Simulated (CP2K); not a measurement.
# CH3BFN (SMILES FB1CN1) at 3 levels

Wanted: a comparison of 3 runs (GFN2-xTB, MNDO, GFN1-xTB) of CH3BFN. 

The calculation is run with CP2K 2026.2.

## 1. The structure to begin with

The species is CH3BFN (7 atoms), meant as a singlet with charge 0. SMILES: `FB1CN1`. The shape is that of a GFN2-xTB optimisation.

Bond lengths: F1–B2 1.315 Å, B2–C3 1.544 Å, B2–N4 1.347 Å, C3–N4 1.483 Å, C3–H5 1.086 Å, C3–H6 1.086 Å, N4–H7 0.999 Å. Some angles: F1–B2–C3 156.4°, F1–B2–N4 142.3°, C3–B2–N4 61.3°, B2–C3–N4 52.8°, B2–N4–C3 65.9°, B2–C3–H5 123.0°, B2–C3–H6 123.0°, N4–C3–H5 115.5°, N4–C3–H6 115.5°, B2–N4–H7 162.3°.

## 2. A single-point energy at GFN2-xTB (run 1)

run.inp

```
&GLOBAL
    PROJECT run
    RUN_TYPE ENERGY
    PRINT_LEVEL MEDIUM
&END GLOBAL

&FORCE_EVAL
    METHOD QUICKSTEP
    &DFT
        &QS
            METHOD XTB
            EPS_DEFAULT 1.0E-10
            &XTB
                GFN_TYPE TBLITE
                &TBLITE
                    METHOD GFN2
                &END TBLITE
                CHECK_ATOMIC_CHARGES F
            &END XTB
        &END QS
        &POISSON
            PERIODIC NONE
            POISSON_SOLVER ANALYTIC
        &END POISSON
        &SCF
            SCF_GUESS ATOMIC
            EPS_SCF 1.0E-06
            MAX_SCF 150
            ADDED_MOS 8
            EPS_DIIS 0.5
            &DIAGONALIZATION
                ALGORITHM STANDARD
            &END DIAGONALIZATION
            &MIXING
                METHOD DIRECT_P_MIXING
                ALPHA 0.4
            &END MIXING
        &END SCF
        &PRINT
            &MOMENTS
                PERIODIC F
                REFERENCE COM
                MAX_MOMENT 1
            &END MOMENTS
            &MO ON
                ENERGIES T
                OCCUPATION_NUMBERS T
                NDIGITS 6
                &EACH
                    QS_SCF 0
                &END EACH
                ADD_LAST NUMERIC
            &END MO
            &HIRSHFELD OFF
            &END HIRSHFELD
        &END PRINT
    &END DFT
    &SUBSYS
        &CELL
            ABC 10.5 11.3 10.6
            PERIODIC NONE
        &END CELL
        &COORD
            F      3.979555     3.995880     6.288870
            B      4.594895     5.112160     5.964200
            C      5.435375     6.384670     6.202380
            N      4.851235     5.923090     4.919240
            H      6.520445     6.376190     6.251580
            H      5.017395     7.304120     6.602600
            H      4.878975     6.307640     3.997400
        &END COORD
    &END SUBSYS
&END FORCE_EVAL
```

Launch:

```console
$ OMP_NUM_THREADS=1 cp2k.psmp -i run.inp > run.out 2>&1
```

The program printed:

```text
CP2K| version string:                                       CP2K version 2026.2
[...]
 GLOBAL| Method name                                                        CP2K
[...]
 GLOBAL| Run type                                                         ENERGY
[...]
                             - Atoms:                                          7
[...]
                             - Spherical basis functions:                     19
[...]
 Number of electrons:                                                         22
[...]
  *** SCF run converged in    15 steps ***
[...]
  Fermi energy:                                                -0.20896498805183
[...]
 TB_DIPOLE| Moment [Debye]          0.56106881       1.10555058      -0.54807585
 TB_DIPOLE| Derivative [a.u.]       0.00000000       0.00000000       0.00000000
[...]
 ENERGY| Total FORCE_EVAL ( QS ) energy [hartree]            -12.563964804170960
[...]
```

It took 0.47 s on 1 thread of Arm Neoverse N1, shared host; peak memory 0.14 GiB.

## 3. Energy and gradient at MNDO (run 2)

gas.inp

```
&force_eval
   method QS
   &dft
      charge 0
      multiplicity 1
      # Quickstep
      &qs
         method MNDO
         eps_default 1.0E-10
         &se
            &coulomb
               cutoff [angstrom] 50
               rc_range [angstrom] 0
            &end coulomb
            &exchange
               cutoff [angstrom] 50
               rc_range [angstrom] 0
            &end exchange
         &end se
      &end qs
      &poisson
         periodic NONE
         poisson_solver ANALYTIC
      &end poisson
      &scf
         scf_guess ATOMIC
         eps_scf 1.0E-05
         max_scf 150
         added_mos 4
         &diagonalization
            algorithm STANDARD
         &end diagonalization
         &mixing
            method DIRECT_P_MIXING
            alpha 0.4
         &end mixing
      &end scf
      # extra output
      &print
         &moments
            periodic F
            reference COM
            max_moment 1
         &end moments
         &mo ON
            energies T
            occupation_numbers T
            ndigits 6
            &each
               qs_scf 0
            &end each
            add_last NUMERIC
         &end mo
         &hirshfeld OFF
         &end hirshfeld
      &end print
   &end dft
   &subsys
      # box in angstrom
      &cell
         abc [angstrom] 12.5 13.3 12.6
         periodic NONE
      &end cell
      &coord
         UNIT bohr
         F     -2.0033743    -3.6262710     1.0247229
         B     -0.8405502    -1.5168076     0.4111855
         C      0.7477268     0.8878878     0.8612805
         N     -0.3561378     0.0156280    -1.5635027
         H      2.7982120     0.8718629     0.9542550
         H     -0.0421409     2.6253965     1.6175867
         H     -0.3037168     0.7423222    -3.3055278
      &end coord
      &topology
         &center_coordinates
         &end center_coordinates
      &end topology
   &end subsys
   # extra output
   &print
      &forces ON
      &end forces
   &end print
&end force_eval

&global
   project gas
   run_type ENERGY_FORCE
   print_level MEDIUM
&end global
```

Launch:

```console
$ OMP_NUM_THREADS=1 cp2k.psmp -i gas.inp -o gas.out
```

The program printed:

```text
CP2K| version string:                                       CP2K version 2026.2
[...]
 GLOBAL| Method name                                                        CP2K
[...]
 GLOBAL| Run type                                                   ENERGY_FORCE
[...]
                             - Atoms:                                          7
[...]
                             - Spherical basis functions:                     19
[...]
 Number of electrons:                                                         22
[...]
     1 P_Mix/Diag. 0.40E+00    0.0     0.79560337       -28.1458732291 -2.81E+01
[...]
    15 DIIS/Diag.  0.58E-06    0.0     0.00000201       -34.1081844946 -1.59E-10
  *** SCF run converged in    15 steps ***
  Core-core repulsion energy [eV]:                           1262.20103942504988
  Core Hamiltonian energy [eV]:                             -1517.68254842431020
  Two-electron integral energy [eV]:                        -1345.29878386663063
  Electronic energy [eV]:                                   -2190.33194035762563
  Total energy [eV]:                                         -928.13090093257563
  Atomic reference energy [eV]:                               925.57772606060837
  Heat of formation [kcal/mol]:                               -58.87761592306802
[...]
 SE_DIPOLE| Moment [Debye]         -0.83977970      -1.66443963       0.86045143
 SE_DIPOLE| Derivative [a.u.]       0.00000000       0.00000000       0.00000000
 ENERGY| Total FORCE_EVAL ( QS ) energy [hartree]            -34.108184494597239
 FORCES| Atomic forces [hartree/bohr]
 FORCES|   Atom     x               y               z               |f|
 FORCES|      1  1.16715117E-02  2.19901886E-02 -8.65075611E-03   2.63557993E-02
 FORCES|      2 -1.82615441E-02 -3.68026558E-02  1.97850248E-02   4.56000732E-02
 FORCES|      3 -3.16839140E-03 -3.41788486E-03 -4.21978605E-03   6.28706890E-03
 FORCES|      4  1.19986692E-03  1.34788949E-02 -3.09254730E-02   3.37565574E-02
 FORCES|      5  1.39680620E-02  1.66163455E-03  5.10532670E-03   1.49643625E-02
 FORCES|      6 -2.36828493E-03  1.16549782E-02  8.77225925E-03   1.47783566E-02
 FORCES|      7 -3.04122017E-03 -8.56515556E-03  1.01334043E-02   1.36123765E-02
 FORCES| Sum    -1.03216047E-16 -1.30451205E-15  5.27355937E-16
 FORCES| Total atomic force                                       1.41085419E-15
[...]
```

It took 0.44 s on 1 thread of Arm Neoverse N1, shared host; peak memory 0.14 GiB.

## 4. Energy and gradient at GFN1-xTB (run 3)

molecule.xyz

```xyz
7

F     -1.060140    -1.918940     0.542260
B     -0.444800    -0.802660     0.217590
C      0.395680     0.469850     0.455770
N     -0.188460     0.008270    -0.827370
H      1.480750     0.461370     0.504970
H     -0.022300     1.389300     0.855990
H     -0.160720     0.392820    -1.749210
```

run.inp

```
&FORCE_EVAL
    METHOD QUICKSTEP
    &DFT
        # Quickstep
        &QS
            METHOD XTB
            EPS_DEFAULT 1.0E-10
            &XTB
                GFN_TYPE TBLITE
                &TBLITE
                    METHOD GFN1
                &END TBLITE
                CHECK_ATOMIC_CHARGES F
            &END XTB
        &END QS
        # isolated system
        &POISSON
            PERIODIC NONE
            POISSON_SOLVER ANALYTIC
        &END POISSON
        # self-consistent field
        &SCF
            SCF_GUESS ATOMIC
            EPS_SCF 1.0E-06
            MAX_SCF 88
            ADDED_MOS 2
            EPS_DIIS 0.01
            &DIAGONALIZATION
                ALGORITHM STANDARD
            &END DIAGONALIZATION
            &MIXING
                METHOD DIRECT_P_MIXING
                ALPHA 0.8
            &END MIXING
            &SMEAR ON
                METHOD FERMI_DIRAC
                ELECTRONIC_TEMPERATURE [K] 300
            &END SMEAR
        &END SCF
        # extra output
        &PRINT
            &MOMENTS
                PERIODIC F
                REFERENCE COM
                MAX_MOMENT 1
            &END MOMENTS
            &MO ON
                ENERGIES T
                OCCUPATION_NUMBERS T
                NDIGITS 6
                &EACH
                    QS_SCF 0
                &END EACH
                ADD_LAST NUMERIC
            &END MO
            &HIRSHFELD OFF
            &END HIRSHFELD
        &END PRINT
    &END DFT
    # atoms, cell and kinds
    &SUBSYS
        &CELL
            ABC 10.5 11.3 10.6
            PERIODIC NONE
        &END CELL
        &TOPOLOGY
            COORD_FILE_NAME molecule.xyz
            COORD_FILE_FORMAT XYZ
            &CENTER_COORDINATES
            &END CENTER_COORDINATES
        &END TOPOLOGY
    &END SUBSYS
    # extra output
    &PRINT
        &FORCES ON
        &END FORCES
    &END PRINT
&END FORCE_EVAL

&GLOBAL
    PROJECT run
    RUN_TYPE ENERGY_FORCE
    PRINT_LEVEL MEDIUM
&END GLOBAL
```

Launch:

```console
$ OMP_NUM_THREADS=1 cp2k.psmp -i run.inp -o run.out
```

The program printed:

```text
CP2K| version string:                                       CP2K version 2026.2
[...]
 GLOBAL| Method name                                                        CP2K
[...]
 GLOBAL| Run type                                                   ENERGY_FORCE
[...]
                             - Atoms:                                          7
[...]
                             - Spherical basis functions:                     22
[...]
 Number of electrons:                                                         22
[...]
  *** SCF run converged in    12 steps ***
[...]
  Fermi energy:                                                -0.22161916981670
[...]
 TB_DIPOLE| Moment [Debye]          0.65945392       1.24124435      -0.49703229
 TB_DIPOLE| Derivative [a.u.]       0.00000000       0.00000000       0.00000000
[...]
 ENERGY| Total FORCE_EVAL ( QS ) energy [hartree]            -13.481416078000814
 FORCES| Atomic forces [hartree/bohr]
 FORCES|   Atom     x               y               z               |f|
 FORCES|      1 -3.54762151E-03 -6.66176649E-03  2.33878721E-03   7.90156166E-03
 FORCES|      2  7.25450749E-03  9.96206439E-03  4.88333505E-03   1.32558503E-02
 FORCES|      3 -2.42770953E-03 -6.09712418E-03  5.92292936E-03   8.84023693E-03
 FORCES|      4 -2.73988579E-03  7.74092505E-04 -1.36477363E-02   1.39415530E-02
 FORCES|      5  2.32397126E-03 -7.80245057E-04 -9.19299374E-04   2.61815510E-03
 FORCES|      6 -1.85452363E-03  1.73037710E-03 -5.01239041E-05   2.53692239E-03
 FORCES|      7  9.91261710E-04  1.07260172E-03  1.47210800E-03   2.07368662E-03
 FORCES| Sum    -6.67868538E-17 -2.44379170E-16  2.12286785E-16
 FORCES| Total atomic force                                       3.30525856E-16
[...]
```

Wall time 0.47 s (1 thread of Arm Neoverse N1, shared host); peak memory 0.14 GiB.

## 5. The series

```csv
run,level,task,SCF convergence threshold,energy (Eh),dipole moment (D),HOMO energy (eV),LUMO energy (eV),wall time
1,GFN2-xTB,energy,1e-06,-12.563965,1.36,-10.88,-4.79,0.47 s
2,MNDO,gradient,1e-05,-34.108184,2.05,-10.89,1.33,0.44 s
3,GFN1-xTB,gradient,1e-06,-13.481416,1.49,-11.41,-5.13,0.47 s
```

## 6. What came out

| quantity | value |
| --- | --- |
| run 3: total energy | -13.48142 Eh |
| run 3: dipole moment (from atomic charges alone) | 1.49 D |
| run 3: HOMO energy | -11.41 eV |
| run 3: LUMO energy | -5.13 eV |
| run 3: HOMO–LUMO gap | 6.27 eV |
| run 3: largest force on an atom | 0.717 eV/Å |

What this shows: The dipole moment (its size) runs from 1.36 D (GFN2-xTB) to 2.05 D (MNDO). Some of these are taken from atomic charges alone. The HOMO–LUMO gap runs from 6.09 eV (GFN2-xTB) to 12.23 eV (MNDO). Force-field and semi-empirical energies have zeros of their own, so their totals don't compare. All runs together took 1.4 s, the longest 0.47 s.
